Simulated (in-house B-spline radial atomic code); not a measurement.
**Hs¹⁰²⁺: excited configurations in jj coupling**

Aim: the energies of several excited configurations of Hs¹⁰²⁺ above a reference configuration, each from its own self-consistent run.

The numbers are computed with in-house B-spline radial atomic code version 1 (Dirac-Hartree-Fock, average of configuration, Fermi nucleus, basis-set limit), except any that are marked as measured or tabulated.

## 1. The atom as given

| Item | Value |
| --- | --- |
| element | hassium (Z = 108) |
| charge | +102 |
| electrons | 6 |
| configuration | 1s2 2s2 2p-2 |
| Hamiltonian | Dirac-Coulomb |
| nucleus | Fermi, rms radius 5.967 fm |

In configurations, a minus sign after the shell means j = l − 1/2 and a plus sign j = l + 1/2; the count of electrons follows.

The run's settings:

```ini
Z = 108
electrons = 6.0
configuration = 1s2 2s2 2p-2
hamiltonian = dirac
method = hf
spin_polarised = False
nucleus = fermi
rms_radius = 5.966643181944908
mass_number = 269
atomic_mass = 269.133649
speed_of_light = 137.035999084
```

This reference run was done before. Its total energy is -21425.733703 hartree, and its levels are (the highest eight at most):

```tsv
orbital	occupation	energy (eV)	<r> (bohr)
1s1/2	2	-189051.8	0.01049
2s1/2	2	-48002.2	0.04218
2p1/2	2	-47506.2	0.03297
```

## 2. Run with 1s2 2s1 2p-1 2p+1 4s1

Changes to the settings of step 1:

```diff
@@ -2,3 +2,3 @@
 electrons = 6.0
-configuration = 1s2 2s2 2p-2
+configuration = 1s2 2s1 2p-1 2p+1 4s1
 hamiltonian = dirac
```

The program writes no log. Results of the run, from its result record (rounded, main fields):

```text
status: converged
scf [iteration, energy, orbital gradient]:
  - [1, -19697.9882242, 53.8]
  - [2, -19710.8839603, 1.64]
  - [3, -19710.8408272, 0.674]
  - [4, -19710.8337727, 0.343]
  - [5, -19710.8388821, 0.247]
  - [6, -19710.8393843, 0.126]
  - [7, -19710.8393839, 0.111]
  - [8, -19710.8394139, 0.00702]
  - [9, -19710.839414, 0.00294]
  - [10, -19710.839414, 0.000443]
  - [11, -19710.839414, 1.56e-05]
  - [12, -19710.839414, 2.72e-06]
  - [13, -19710.839414, 1.46e-07]
energy [hartree]: {"total": -19710.839414, "kinetic": 30742.1035297, "nuclear": -50839.1160955, "coulomb": 493.042476319, "exact_exchange": -106.869324559}
breit [hartree]: {"gaunt": 32.38704, "retardation": -1.573336, "frequency_dependence": -0.374329}
qed [hartree]: {"self_energy": 59.42752, "uehling": -20.52149, "wichmann_kroll": 1.266293}
recoil [hartree]: 0.03269042
total_with_corrections [hartree]: -19640.1950273
orbitals [hartree, bohr; first row names the columns]:
  - ["name", "occ", "eps", "<r>"]
  - ["1s1/2", 2.0, -6982.1069, 0.010484]
  - ["2s1/2", 1.0, -1759.4347, 0.042932]
  - ["2p1/2", 1.0, -1767.0811, 0.032747]
  - ["2p3/2", 1.0, -1416.1098, 0.044595]
  - ["4s1/2", 1.0, -417.82693, 0.19299]
sum_r [bohr^k]: {"-1": 471.2577, "1": 0.3342366, "2": 0.04903973}
energy_minus_base [hartree]: 1714.89429
energy_minus_base_with_corrections [hartree]: 1703.62578
```

Wall time 0.39 s (1 thread, shared host).

energy_minus_base is the energy less that of the reference run.

## 3. Configuration 1s2 2s2 2p-1 6p+1

Changes to the settings of step 2:

```diff
@@ -2,3 +2,3 @@
 electrons = 6.0
-configuration = 1s2 2s1 2p-1 2p+1 4s1
+configuration = 1s2 2s2 2p-1 6p+1
 hamiltonian = dirac
```

Main fields:

```text
status: converged
scf [iteration, energy, orbital gradient]:
  - [1, -19821.131469, 16.0]
  - [2, -19833.7928235, 0.0693]
  - [3, -19833.7933608, 0.0345]
  - [4, -19833.7934938, 0.0172]
  - [5, -19833.7935376, 0.000196]
  - [6, -19833.7935376, 2.07e-06]
  - [7, -19833.7935376, 8.79e-09]
energy [hartree]: {"total": -19833.7935376, "kinetic": 31868.1014952, "nuclear": -52077.3432765, "coulomb": 506.287414618, "exact_exchange": -130.839170886}
breit [hartree]: {"gaunt": 33.23036, "retardation": -1.284894, "frequency_dependence": 0.1496427}
qed [hartree]: {"self_energy": 63.32206, "uehling": -22.06194, "wichmann_kroll": 1.353769}
recoil [hartree]: 0.03485263
total_with_corrections [hartree]: -19759.0496812
orbitals [hartree, bohr; first row names the columns]:
  - ["name", "occ", "eps", "<r>"]
  - ["1s1/2", 2.0, -6983.4328, 0.01048]
  - ["2s1/2", 2.0, -1783.3726, 0.042013]
  - ["2p1/2", 1.0, -1770.9625, 0.032763]
  - ["6p3/2", 1.0, -153.77197, 0.49077]
sum_r [bohr^k]: {"-1": 482.766, "1": 0.6285195, "2": 0.2770542}
energy_minus_base [hartree]: 1591.94017
energy_minus_base_with_corrections [hartree]: 1584.77113
```

Run time: 0.22 s. Hardware: 1 thread, shared host.

Radial density 4πr²n(r) and radial functions P(r) = rR(r):

```tsv
r (bohr)	4πr²n	2p1/2	6p3/2
0.00106	57.88	0.5319	0.0105
0.00157	84.93	0.7242	0.0209
0.00232	117.3	0.9938	0.0411
0.00342	149.1	1.3743	0.0786
0.00504	168.5	1.9086	0.1457
0.00744	161.1	2.6327	0.2578
0.0110	124.2	3.5244	0.4230
0.0162	83.39	4.4041	0.6083
0.0239	70.43	4.8967	0.6934
0.0352	69.85	4.4974	0.4416
0.0519	42.00	3.0706	-0.2784
0.0766	10.30	1.3346	-0.8643
0.113	0.5480	0.2962	-0.0486
0.167	1.122	0.0238	1.0560
0.246	0.4888	0.0005	-0.6961
0.363	0.2305	0.0000	-0.4724
0.535	3.569	0.0000	1.8889
0.789	0.2873	0.0000	0.5356
1.16	0.0001460	0.0000	0.0121
1.72	1.644e-11	0.0000	0.0000
```

On the record's full grid the radial density has clear maxima near r = 0.0061, 0.17, 0.30, 0.54 bohr.

## 4. Run with 1s2 2s2 2p-1 6s1

Changes to the settings of step 3:

```diff
@@ -2,3 +2,3 @@
 electrons = 6.0
-configuration = 1s2 2s2 2p-1 6p+1
+configuration = 1s2 2s2 2p-1 6s1
 hamiltonian = dirac
```

Main fields:

```text
status: converged
scf [iteration, energy, orbital gradient]:
  - [1, -19833.6898087, 16.1]
  - [2, -19846.3336929, 0.0692]
  - [3, -19846.3342853, 0.0344]
  - [4, -19846.3344314, 0.0171]
  - [5, -19846.3344792, 0.000208]
  - [6, -19846.3344792, 1.33e-06]
  - [7, -19846.3344792, 9.55e-09]
energy [hartree]: {"total": -19846.3344792, "kinetic": 31917.8741328, "nuclear": -52140.2627653, "coulomb": 507.051237171, "exact_exchange": -130.997083912}
breit [hartree]: {"gaunt": 33.23168, "retardation": -1.275452, "frequency_dependence": 0.1697016}
qed [hartree]: {"self_energy": 63.44981, "uehling": -22.11747, "wichmann_kroll": 1.356827}
recoil [hartree]: 0.03496939
total_with_corrections [hartree]: -19771.4844095
orbitals [hartree, bohr; first row names the columns]:
  - ["name", "occ", "eps", "<r>"]
  - ["1s1/2", 2.0, -6983.271, 0.01048]
  - ["2s1/2", 2.0, -1783.2856, 0.042012]
  - ["2p1/2", 1.0, -1770.8543, 0.032763]
  - ["6s1/2", 1.0, -166.3129, 0.46251]
sum_r [bohr^k]: {"-1": 483.3502, "1": 0.6002533, "2": 0.2460277}
energy_minus_base [hartree]: 1579.39922
energy_minus_base_with_corrections [hartree]: 1572.3364
```

Wall time 0.16 s (1 thread, shared host).

## 5. Run with 1s2 2s1 2p-1 2p+1 5g+1

Changes to the settings of step 4:

```diff
@@ -2,3 +2,3 @@
 electrons = 6.0
-configuration = 1s2 2s2 2p-1 6s1
+configuration = 1s2 2s1 2p-1 2p+1 5g+1
 hamiltonian = dirac
```

Main fields:

```text
status: converged
scf [iteration, energy, orbital gradient]:
  - [1, -19516.9617929, 22.7]
  - [2, -19529.8115631, 0.207]
  - [3, -19529.8128856, 0.102]
  - [4, -19529.8132081, 0.0504]
  - [5, -19529.8133121, 0.000667]
  - [6, -19529.8133121, 5.78e-07]
energy [hartree]: {"total": -19529.8133121, "kinetic": 30394.0761701, "nuclear": -50296.3390384, "coulomb": 478.616287772, "exact_exchange": -106.166731643}
breit [hartree]: {"gaunt": 32.05436, "retardation": -1.523423, "frequency_dependence": -0.3805388}
qed [hartree]: {"self_energy": 58.86519, "uehling": -20.32169, "wichmann_kroll": 1.255099}
recoil [hartree]: 0.03232893
total_with_corrections [hartree]: -19459.8319876
orbitals [hartree, bohr; first row names the columns]:
  - ["name", "occ", "eps", "<r>"]
  - ["1s1/2", 2.0, -6985.4315, 0.010483]
  - ["2s1/2", 1.0, -1784.9924, 0.041976]
  - ["2p1/2", 1.0, -1769.6893, 0.032736]
  - ["2p3/2", 1.0, -1418.4248, 0.044578]
  - ["5g9/2", 1.0, -213.39421, 0.26423]
sum_r [bohr^k]: {"-1": 466.2263, "1": 0.4044814, "2": 0.08251189}
energy_minus_base [hartree]: 1895.92039
energy_minus_base_with_corrections [hartree]: 1883.98882
```

Run time: 0.24 s. Hardware: 1 thread, shared host.

## 6. Configuration 1s2 2s1 2p+2 6s1

Changes to the settings of step 5:

```diff
@@ -2,3 +2,3 @@
 electrons = 6.0
-configuration = 1s2 2s1 2p-1 2p+1 5g+1
+configuration = 1s2 2s1 2p+2 6s1
 hamiltonian = dirac
```

Main fields:

```text
status: converged
scf [iteration, energy, orbital gradient]:
  - [1, -19123.0895517, 23.3]
  - [2, -19134.1722012, 2.94]
  - [3, -19134.167143, 1.27]
  - [4, -19134.1665265, 0.537]
  - [5, -19134.1668674, 0.0879]
  - [6, -19134.1669031, 0.0133]
  - [7, -19134.1669054, 0.0142]
  - [8, -19134.1669056, 0.000884]
  - [9, -19134.1669057, 0.000298]
  - [10, -19134.1669057, 4.23e-05]
  - [11, -19134.1669057, 4.29e-06]
  - [12, -19134.1669057, 9.9e-07]
energy [hartree]: {"total": -19134.1669057, "kinetic": 28860.4817787, "nuclear": -48331.0168446, "coulomb": 449.029648651, "exact_exchange": -112.661488446}
breit [hartree]: {"gaunt": 29.15652, "retardation": -1.56703, "frequency_dependence": -0.9586454}
qed [hartree]: {"self_energy": 58.50035, "uehling": -19.9362, "wichmann_kroll": 1.225521}
recoil [hartree]: 0.03493571
total_with_corrections [hartree]: -19067.7114583
orbitals [hartree, bohr; first row names the columns]:
  - ["name", "occ", "eps", "<r>"]
  - ["1s1/2", 2.0, -6998.6217, 0.010476]
  - ["2s1/2", 1.0, -1786.3378, 0.042554]
  - ["2p3/2", 2.0, -1422.2248, 0.044505]
  - ["6s1/2", 1.0, -169.76795, 0.46163]
sum_r [bohr^k]: {"-1": 448.0218, "1": 0.6141428, "2": 0.2470174}
energy_minus_base [hartree]: 2291.5668
energy_minus_base_with_corrections [hartree]: 2276.10935
```

Wall time 0.24 s (1 thread, shared host).

## 7. Configuration 1s2 2s2 2p+2

Changes to the settings of step 6:

```diff
@@ -2,3 +2,3 @@
 electrons = 6.0
-configuration = 1s2 2s1 2p+2 6s1
+configuration = 1s2 2s2 2p+2
 hamiltonian = dirac
```

Main fields:

```text
status: converged
scf [iteration, energy, orbital gradient]:
  - [1, -20727.6812201, 16.1]
  - [2, -20738.5661892, 0.0469]
  - [3, -20738.5665036, 0.0234]
  - [4, -20738.5665817, 0.0117]
  - [5, -20738.5666076, 0.00019]
  - [6, -20738.5666076, 2e-06]
  - [7, -20738.5666076, 1.44e-08]
energy [hartree]: {"total": -20738.5666076, "kinetic": 31683.1548081, "nuclear": -52862.3807803, "coulomb": 583.838857788, "exact_exchange": -143.17949317}
breit [hartree]: {"gaunt": 32.70514, "retardation": -1.910804, "frequency_dependence": -0.902849}
qed [hartree]: {"self_energy": 63.3674, "uehling": -21.61293, "wichmann_kroll": 1.321492}
recoil [hartree]: 0.03816031
total_with_corrections [hartree]: -20665.5610011
orbitals [hartree, bohr; first row names the columns]:
  - ["name", "occ", "eps", "<r>"]
  - ["1s1/2", 2.0, -6971.7267, 0.010477]
  - ["2s1/2", 2.0, -1770.8645, 0.04207]
  - ["2p3/2", 2.0, -1406.3625, 0.044693]
sum_r [bohr^k]: {"-1": 490.0258, "1": 0.1944787, "2": 0.009506936}
energy_minus_base [hartree]: 687.167095
energy_minus_base_with_corrections [hartree]: 678.25981
```

Run time: 0.11 s. Hardware: 1 thread, shared host.

## 8. The excitation energies

| net move | configuration | energy above the reference (eV) | with Breit, QED, recoil (eV) | largest <r> (bohr) |
| --- | --- | --- | --- | --- |
| 2×2p1/2 → 2×2p3/2 | 1s2 2s2 2p+2 | 18698.8 | 18456.4 | 0.0447 |
| 2p1/2 → 6s | 1s2 2s2 2p-1 6s1 | 42977.6 | 42785.5 | 0.463 |
| 2p1/2 → 6p3/2 | 1s2 2s2 2p-1 6p+1 | 43318.9 | 43123.8 | 0.491 |
| 2p1/2, 2s → 2p3/2, 4s | 1s2 2s1 2p-1 2p+1 4s1 | 46664.7 | 46358.0 | 0.193 |
| 2p1/2, 2s → 2p3/2, 5g9/2 | 1s2 2s1 2p-1 2p+1 5g+1 | 51590.6 | 51265.9 | 0.264 |
| 2×2p1/2, 2s → 2×2p3/2, 6s | 1s2 2s1 2p+2 6s1 | 62356.7 | 61936.1 | 0.462 |

**Reading.** The lowest of them is 2×2p1/2 → 2×2p3/2 at 18698.8 eV and the highest 2×2p1/2, 2s → 2×2p3/2, 6s at 62356.7 eV. Koopmans' estimate of the ionisation threshold is 47506.2 eV; 2 configurations exceed it by over 2 % and could autoionise. Two partly filled shells share a symmetry and can mix in the average, which may lower the energy, for: 2p1/2, 2s → 2p3/2, 4s; 2×2p1/2, 2s → 2×2p3/2, 6s. These are averages over configurations, without correlation, not spectroscopic levels.
